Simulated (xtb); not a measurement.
# GFN2-xTB run of C7H5Cl3Hf (Hf(C5H4CCH)Cl3)

Wanted: a geometry optimisation of C7H5Cl3Hf (Hf(C5H4CCH)Cl3). 

The calculation is run with xtb 6.7.1.

6 further runs of the same task are left out: 6 set aside as unsound or not needed.

## (1) The molecule

C7H5Cl3Hf has 16 atoms, charge 0, and is taken as a singlet. As SMILES, `C#C[c-]12->[Hf+]345([Cl])([Cl])([Cl])<-[cH]([cH]->3[cH]->41)[cH]->52`. Geometry: a GFN2-xTB relaxation, a rough one for these elements and not checked as a minimum. This is one conformer, not always the lowest. The run starts from this shape.

Some bond lengths: Hf1–C2 2.376 Å, C2–C3 1.414 Å, C3–C4 1.202 Å, Hf1–C5 2.412 Å, C2–C5 1.429 Å, Hf1–C6 2.466 Å, C5–C6 1.413 Å, Hf1–C7 2.465 Å, C6–C7 1.418 Å, Hf1–C8 2.415 Å, C2–C8 1.429 Å, C7–C8 1.413 Å, Hf1–Cl14 2.264 Å, Hf1–Cl15 2.268 Å, Hf1–Cl16 2.263 Å, C4–H9 1.049 Å. Some angles: Hf1–C2–C3 119.0°, Hf1–C2–C5 74.0°, Hf1–C2–C8 74.1°, C3–C2–C5 126.1°, C3–C2–C8 126.2°, C5–C2–C8 107.7°, C2–Hf1–C5 34.7°, C2–Hf1–C6 56.6°, C2–Hf1–C7 56.6°, C2–Hf1–C8 34.7°.

## (2) A geometry optimisation at GFN2-xTB

xtb.inp reads:

```
$chrg 0
$spin 0
$end
```

input.xyz reads:

```xyz
16
Hf(C5H4CCH)Cl3
Hf    -0.21963000     0.47334000    -1.41140000
C      0.27287000    -0.56726000     0.66736000
C      0.89179000    -1.83877000     0.66846000
C      1.41371000    -2.91962000     0.72601000
C     -1.13407000    -0.31510000     0.67680000
C     -1.32172000     1.08511000     0.70841000
C     -0.04695000     1.70647000     0.71609000
C      0.94055000     0.69535000     0.69461000
H      1.87212000    -3.86287000     0.74007000
H     -1.89996000    -1.07091000     0.78929000
H     -2.26784000     1.59075000     0.84287000
H      0.13699000     2.76185000     0.86114000
H      2.00620000     0.83354000     0.82059000
Cl     1.76730000     0.46071000    -2.49647000
Cl    -1.20620000     2.20761000    -2.48979000
Cl    -1.20514000    -1.24020000    -2.51404000
```

Launch:

```bash
$ xtb input.xyz --gfn2 --opt vtight --input xtb.inp > out.txt 2> xtb.err
```

What it wrote:

```text
* xtb version 6.7.1
[...]
          :  # basis functions                  73          :
[...]
          :  # electrons                        58          :
[...]
          :  Hamiltonian                  GFN2-xTB          :
[...]
          :  net charge                          0          :
          :  unpaired electrons                  0          :
[...]
   *** convergence criteria satisfied after 23 iterations ***
[...]
   *** GEOMETRY OPTIMIZATION CONVERGED AFTER 19 ITERATIONS ***
[...]
   *** convergence criteria satisfied after 3 iterations ***
[...]
         ::                     SUMMARY                     ::
         :::::::::::::::::::::::::::::::::::::::::::::::::::::
         :: total energy             -32.780306175133 Eh    ::
         :: gradient norm              0.000035654440 Eh/a0 ::
         :: HOMO-LUMO gap              2.190209996623 eV    ::
         ::.................................................::
         :: SCC energy               -33.176229645235 Eh    ::
         :: -> isotropic ES            0.015999754712 Eh    ::
         :: -> anisotropic ES         -0.006035740720 Eh    ::
         :: -> anisotropic XC          0.013396674021 Eh    ::
         :: -> dispersion             -0.018179685777 Eh    ::
         :: repulsion energy           0.395923470102 Eh    ::
         :: add. restraining           0.000000000000 Eh    ::
         :: total charge               0.000000000000 e     ::
         :::::::::::::::::::::::::::::::::::::::::::::::::::::
[...]
        29        2.0000           -0.4036633             -10.9842 (HOMO)
        30                         -0.3231746              -8.7940 (LUMO)
[...]
     #   Z          covCN         q      C6AA      α(0)
     1  72 Hf       5.989     1.043   130.231    16.649
     2   6 C        3.825    -0.013    20.788     6.488
     3   6 C        1.996    -0.011    31.323     9.038
     4   6 C        1.909    -0.087    33.491     9.346
     5   6 C        3.755    -0.082    22.127     6.707
     6   6 C        3.737    -0.077    22.054     6.702
     7   6 C        3.737    -0.078    22.068     6.704
     8   6 C        3.754    -0.082    22.117     6.706
     9   1 H        0.928     0.100     1.782     2.088
    10   1 H        0.925     0.089     1.888     2.149
    11   1 H        0.926     0.084     1.940     2.178
    12   1 H        0.926     0.083     1.944     2.181
    13   1 H        0.925     0.089     1.886     2.148
    14  17 Cl       0.732    -0.351   110.200    16.057
[...]
     #   Z sym  total        # sym  WBO       # sym  WBO       # sym  WBO
 ---------------------------------------------------------------------------
     1  72 Hf   4.016 --    16 Cl   0.894    14 Cl   0.892    15 Cl   0.877
                             5 C    0.244     8 C    0.243     2 C    0.229
                             7 C    0.228     6 C    0.227
     2   6 C    3.979 --     8 C    1.210     5 C    1.208     3 C    1.082
                             1 Hf   0.229
     3   6 C    3.979 --     4 C    2.803     2 C    1.082
     4   6 C    3.968 --     3 C    2.803     9 H    0.968
     5   6 C    3.979 --     6 C    1.304     2 C    1.208    10 H    0.930
                             1 Hf   0.244
     6   6 C    3.982 --     5 C    1.304     7 C    1.279    11 H    0.935
                             1 Hf   0.227
     7   6 C    3.982 --     8 C    1.302     6 C    1.279    12 H    0.935
                             1 Hf   0.228
[...]
molecular dipole:
                 x           y           z       tot (Debye)
 q only:        0.020      -0.071       2.337
   full:        0.027      -0.074       1.916       4.875
molecular quadrupole (traceless):
[...]
          | TOTAL ENERGY              -32.780306175133 Eh   |
          | GRADIENT NORM               0.000035654440 Eh/α |
          | HOMO-LUMO GAP               2.190209996623 eV   |
           -------------------------------------------------
[...]
```

Standard error:

```text
normal termination of xtb
```

Wall time 0.89 s (1 thread of Intel Xeon at 2.50GHz (Skylake/Cascade Lake), shared host).

Steps, from the record of the run:

| step | energy from the first frame kept (eV) |
| --- | --- |
| 0 | 0.0000 |
| 1 | 0.0000 |
| 2 | 0.0000 |
| 3 | 0.0000 |
| 4 | 0.0000 |
| 5 | 0.0000 |
| 6 | 0.0000 |
| 7 | -0.0001 |
| 8 | -0.0001 |
| 9 | -0.0001 |
| 10 | -0.0001 |
| 11 | -0.0001 |
| 12 | -0.0001 |
| 13 | -0.0001 |
| 14 | -0.0001 |
| 15 | -0.0001 |
| 16 | -0.0001 |
| 17 | -0.0001 |
| 18 | -0.0001 |

After the run. Some bond lengths: Hf1–C2 2.376 Å, C2–C3 1.414 Å, C3–C4 1.202 Å, Hf1–C5 2.412 Å, C2–C5 1.429 Å, Hf1–C6 2.466 Å, C5–C6 1.413 Å, Hf1–C7 2.465 Å, C6–C7 1.418 Å, Hf1–C8 2.414 Å, C2–C8 1.429 Å, C7–C8 1.413 Å, Hf1–Cl14 2.264 Å, Hf1–Cl15 2.268 Å, Hf1–Cl16 2.264 Å, C4–H9 1.049 Å. Some angles: Hf1–C2–C3 118.8°, Hf1–C2–C5 74.0°, Hf1–C2–C8 74.1°, C3–C2–C5 126.1°, C3–C2–C8 126.2°, C5–C2–C8 107.7°, C2–Hf1–C5 34.7°, C2–Hf1–C6 56.6°, C2–Hf1–C7 56.6°, C2–Hf1–C8 34.7°.

## (3) What came out

At GFN2-xTB:

| quantity | value |
| --- | --- |
| total energy at the end | -32.78031 Eh |
| dipole moment | 4.88 D |
| HOMO energy | -10.98 eV |
| LUMO energy | -8.79 eV |
| HOMO–LUMO gap | 2.19 eV |
| dispersion energy | -47.73 kJ/mol |
| mean polarisability (D4 model) | 127.3 bohr³ |

In words: At the final geometry: Some bond lengths: Hf1–C2 2.376 Å, C2–C3 1.414 Å, C3–C4 1.202 Å, Hf1–C5 2.412 Å, C2–C5 1.429 Å, Hf1–C6 2.466 Å, C5–C6 1.413 Å, Hf1–C7 2.465 Å, C6–C7 1.418 Å, Hf1–C8 2.414 Å, C2–C8 1.429 Å, C7–C8 1.413 Å, Hf1–Cl14 2.264 Å, Hf1–Cl15 2.268 Å, Hf1–Cl16 2.264 Å, C4–H9 1.049 Å. Some angles: Hf1–C2–C3 118.8°, Hf1–C2–C5 74.0°, Hf1–C2–C8 74.1°, C3–C2–C5 126.1°, C3–C2–C8 126.2°, C5–C2–C8 107.7°, C2–Hf1–C5 34.7°, C2–Hf1–C6 56.6°, C2–Hf1–C7 56.6°, C2–Hf1–C8 34.7°. The optimisation took 19 steps and changed the energy by -0.000 eV. Mulliken charges run from -0.36 on Cl15 to +1.04 on Hf1.
